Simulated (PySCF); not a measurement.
# C3H8Cl2O2Si: a tour of settings, part 2 of 2

PySCF 2.14.0. Atoms count from 0.

## (6) Spin-spin couplings: PBE0/6-31++G**

What the job is given:

```
{"job": {"kind": "j", "xc": "PBE0", "basis": "6-31++G**"}, "charge": 0, "multiplicity": 1}
C      2.626340     0.405576    -0.936310
O      1.434256    -0.125002    -0.440178
Si     0.849679    -0.079143     1.070170
O     -0.565941    -0.876591     1.012738
C     -1.502082    -0.920124    -0.007142
C     -2.476309     0.249729     0.092510
Cl    -1.687359     1.759088    -0.385778
Cl    -3.880040    -0.040276    -0.950037
H      2.643931     1.491697    -0.823718
H      2.692381     0.151029    -1.994930
H      3.485886    -0.014020    -0.408941
H      1.592094    -0.909066     2.006787
H      0.698886     1.303920     1.520671
H     -2.069971    -1.851711     0.104417
H     -1.015734    -0.911877    -0.988298
H     -2.833617     0.375715     1.116627
```

Level: PBE0/6-31++G** indirect spin-spin coupling, non-relativistic, gas phase.

Log:

```text
coarse grid: 15264 points
cycle   1  E = -1478.6861759070  dE =  1.082e+00  |g| = 8.647e-01  |ddm| = 5.660e+00
cycle   2  E = -1478.4453447149  dE =  2.408e-01  |g| = 1.403e+00  |ddm| = 1.009e+01
cycle   3  E = -1478.8346918042  dE = -3.893e-01  |g| = 6.150e-02  |ddm| = 7.889e+00
cycle   4  E = -1478.8354283360  dE = -7.365e-04  |g| = 2.651e-02  |ddm| = 2.475e-01
cycle   5  E = -1478.8355878388  dE = -1.595e-04  |g| = 1.034e-02  |ddm| = 9.371e-02
cycle   6  E = -1478.8356101421  dE = -2.230e-05  |g| = 2.439e-03  |ddm| = 2.226e-02
cycle   7  E = -1478.8356115587  dE = -1.417e-06  |g| = 4.528e-04  |ddm| = 8.561e-03
final grid: 134440 points
cycle   8  E = -1478.7550339165  dE = -2.086e-05  |g| = 1.022e-02  |ddm| = 7.119e-02
cycle   9  E = -1478.7550144600  dE =  1.946e-05  |g| = 1.436e-02  |ddm| = 6.764e-02
cycle  10  E = -1478.7550557379  dE = -4.128e-05  |g| = 1.322e-03  |ddm| = 4.933e-02
cycle  11  E = -1478.7550561399  dE = -4.021e-07  |g| = 1.663e-04  |ddm| = 4.549e-03
cycle  12  E = -1478.7550561465  dE = -6.502e-09  |g| = 3.889e-05  |ddm| = 5.162e-04
cycle  13  E = -1478.7550561468  dE = -3.088e-10  |g| = 1.957e-05  |ddm| = 2.135e-04
converged SCF energy = -1478.7550561468

Indirect spin-spin couplings (Hz)
  i      j    bonds     total        FC       PSO       DSO        SD
  0 C    1 O    1      4.065     5.554    -1.346    -0.142         -
  0 C    2 Si   2     -0.424    -0.682     0.235     0.045    -0.021
  0 C    3 O    3     -0.149    -0.280     0.078     0.053         -
  0 C    8 H    1    150.542   149.488     0.253     0.800         -
  0 C    9 H    1    160.249   159.306     0.180     0.762         -
  0 C   10 H    1    151.759   150.693     0.275     0.791         -
  0 C   11 H    3     -0.342    -0.233     0.082    -0.191         -
  0 C   12 H    3     -0.133    -0.092     0.050    -0.092         -
  1 O    2 Si   1     -4.222     1.220    -5.579     0.079     0.059
  1 O    4 C    3     -0.941    -0.956     0.046    -0.032         -
  1 O    8 H    2     -1.999    -1.278    -0.784     0.063         -
  1 O    9 H    2     -7.952    -7.251    -0.735     0.034         -
  1 O   10 H    2     -2.059    -1.345    -0.783     0.069         -
  1 O   11 H    2     -5.378    -5.671     0.121     0.172         -
  1 O   12 H    2     -6.055    -6.352     0.173     0.124         -
  1 O   13 H    4      0.195     0.169    -0.062     0.088         -
  2 Si   3 O    1     -6.338    -1.600    -4.986     0.083     0.164
  2 Si   4 C    2      2.797     2.617     0.208     0.023    -0.051
  2 Si   5 C    3      0.513     0.510     0.013    -0.011     0.001
  2 Si   8 H    3     -0.583    -0.677     0.060     0.049    -0.016
  2 Si   9 H    3     -9.734    -9.723    -0.264     0.360    -0.109
  2 Si  10 H    3     -0.605    -0.670     0.050     0.043    -0.029
  2 Si  11 H    1   -205.362  -205.331     1.029    -0.477    -0.583
  2 Si  12 H    1   -202.927  -202.766     0.911    -0.515    -0.557
  2 Si  13 H    3     -6.994    -7.027    -0.204     0.319    -0.082
  2 Si  14 H    3     -2.502    -2.713     0.243    -0.047     0.016
  3 O    4 C    1      5.932     6.491    -0.371    -0.187         -
  3 O    5 C    2     -3.043    -3.456     0.469    -0.056         -
  3 O    9 H    4      0.208     0.130    -0.069     0.146         -
  3 O   10 H    4      0.151     0.035    -0.051     0.166         -
  3 O   11 H    2    -16.006   -16.086     0.078     0.002         -
  3 O   12 H    2     -4.552    -4.798     0.127     0.118         -
  3 O   13 H    2     -8.101    -7.532    -0.522    -0.048         -
  3 O   14 H    2     -1.363    -0.783    -0.544    -0.036         -
  3 O   15 H    3     -1.095    -0.920     0.007    -0.183         -
  4 C    5 C    1     52.642    53.203    -0.916     0.355         -
  4 C   11 H    3      3.030     3.264     0.179    -0.412         -
  4 C   12 H    3     -0.531    -0.420     0.076    -0.186         -
  4 C   13 H    1    168.101   166.930    -0.064     1.235         -
  4 C   14 H    1    162.907   161.701    -0.131     1.336         -
  4 C   15 H    2     -2.215    -2.349    -0.026     0.160         -
  5 C   11 H    4      0.400     0.495     0.160    -0.255         -
  5 C   12 H    4      0.578     0.451     0.008     0.118         -
  5 C   13 H    2      3.579     3.267     0.087     0.225         -
  5 C   14 H    2     -5.192    -5.436    -0.020     0.264         -
  5 C   15 H    1    189.341   188.263    -0.315     1.393         -
  8 H    9 H    2    -13.865   -13.347     1.984    -2.502         -
  8 H   10 H    2    -12.584   -12.159     1.956    -2.381         -
  8 H   11 H    4     -0.370     0.202     0.492    -1.064         -
  8 H   12 H    4      0.502     0.028    -0.490     0.964         -
  8 H   13 H    6     -0.370     0.000     0.696    -1.066         -
  8 H   15 H    7     -0.291     0.005     0.354    -0.650         -
  9 H   10 H    2    -13.737   -13.194     1.992    -2.536         -
  9 H   11 H    4     -0.732    -0.149     0.842    -1.425         -
  9 H   12 H    4     -0.800    -0.278     0.869    -1.392         -
  9 H   14 H    6      0.283     0.025    -0.316     0.573         -
  9 H   15 H    7     -0.334    -0.001     0.544    -0.877         -
 10 H   11 H    4      0.337     0.101    -0.332     0.567         -
 10 H   13 H    6     -0.311     0.003     0.606    -0.920         -
 10 H   14 H    6     -0.169    -0.007     0.456    -0.618         -
 10 H   15 H    7     -0.355    -0.004     0.538    -0.888         -
 11 H   12 H    2     29.356    30.966     0.339    -1.949         -
 11 H   13 H    4     -0.792    -0.396     0.666    -1.062         -
 11 H   14 H    4     -1.172    -0.389     0.593    -1.376         -
 11 H   15 H    5     -0.276     0.092     0.368    -0.735         -
 12 H   14 H    4     -0.486     0.038     0.373    -0.897         -
 12 H   15 H    5      0.316    -0.033    -0.218     0.567         -
 13 H   14 H    2    -14.384   -14.577     1.461    -1.268         -
 13 H   15 H    3      2.008     1.569     0.441    -0.002         -
 14 H   15 H    3      8.113     8.628     1.724    -2.239         -
```

Run time: 85 s. Hardware: 1 thread of Arm Neoverse N1, shared host; peak memory 0.93 GiB.

The basis is not made for couplings: without tight functions at the nuclei these values are rough.

In short: J(Si2,H11) -204.1 Hz, J(C5,H15) 189.3 Hz, J(C4,H13) 165.5 Hz (means over like pairs).

## (7) Side by side: spin-spin couplings

Couplings (Hz), each a mean over the pairs like the one named, with basis size and wall time:

| run | Si2–H11 | C5–H15 | C4–H13 | C0–H8 | C4–C5 | H11–H12 | H13–H14 | functions | time |
| --- | --- | --- | --- | --- | --- | --- | --- | --- | --- |
| HCTH407/6-31++G** | -222.8 | 180.6 | 156.5 | 147.2 | 49.2 | 24.5 | -14.7 | 204 | 83 s |
| PBE0/6-31++G** | -204.1 | 189.3 | 165.5 | 154.2 | 52.6 | 29.4 | -14.4 | 204 | 85 s |

## (8) Comparing the runs: NMR shifts

Shifts (ppm) of some atoms, chosen among heavy atoms and hydrogens apart, means over like atoms, with basis size and wall time:

| run | C5 | C4 | H15 | H11 | O3 | O1 | Si2 | functions | time |
| --- | --- | --- | --- | --- | --- | --- | --- | --- | --- |
| wB97X/pcSseg-1 | 81.1 | 73.2 | 5.48 | 4.80 | 40.0 | 2.4 | -29.6 | 197 | 78 s |
| PBE0/pcSseg-1 | 85.7 | 73.9 | 5.75 | 4.97 | 48.4 | 8.4 | -32.7 | 197 | 45 s |

## (9) Results

The summary covers parts 1 to 2.

| quantity | value |
| --- | --- |
| largest coupling of the table (HCTH407/6-31++G**) | 1J(Si,H) Si2–H11, -222.8 Hz (mean over like pairs) |
| 13C shifts against TMS (wB97X/pcSseg-1) | 81.1, 73.2, 50.8 ppm |
| 1H shifts against TMS (wB97X/pcSseg-1, means over atoms taken as alike) | 5.48, 4.80, 4.25, 3.84 ppm |
| 17O shifts against H2O (wB97X/pcSseg-1) | 40.0, 2.4 ppm |
| 29Si shifts against TMS (wB97X/pcSseg-1) | -29.6 ppm |
| shieldings of Cl (wB97X/pcSseg-1, a mean where the table joins atoms) | Cl6 717.1 ppm |
| range of J(Si2,H11), mean over like pairs | -222.8 to -204.1 Hz |
| range of the shift of O3 | 40.0 to 48.4 ppm |
| property runs in this session | 5, of which 0 failed and 1 gave unsound results |

Single values in the summary come from the first sound run of each kind (HCTH407/6-31++G**; wB97X/pcSseg-1), which need not be the best level. Of the pairs tabulated at HCTH407/6-31++G**, Si2–H11 (mean over like pairs) couples most strongly (-222.8 Hz; Fermi contact -222.4 Hz). Couplings across rotatable bonds belong to this one conformer; where others are populated, the observed values are averages, and the simulated multiplets take (2 J gauche + J anti)/3 across rotating chain bonds. C5 stands next to heavy halogen, whose spin-orbit shielding this run leaves out, so the computed shift lies too far downfield, most of all for carbon beside Br or I. H15 (hydrogen on an sp3 CH bonded to 2 Cl) lies farthest downfield among hydrogen, at 5.48 ppm; its carbon carries Cl, an electronegative neighbour. At wB97X/pcSseg-1: Shielding is most anisotropic at Cl6, Cl7 (span 554 ppm, paramagnetic term -429 ppm). The coupling Si2–H11, as a mean over pairs of its kind, runs from -222.8 Hz (HCTH407/6-31++G**) to -204.1 Hz (PBE0/6-31++G**). Among the atoms with a shift in every run: In ppm, O3 moves most: its shift spreads over 8.4 ppm, from 40.0 (wB97X/pcSseg-1) to 48.4 (PBE0/pcSseg-1). Couplings from bases without tight functions are rough.
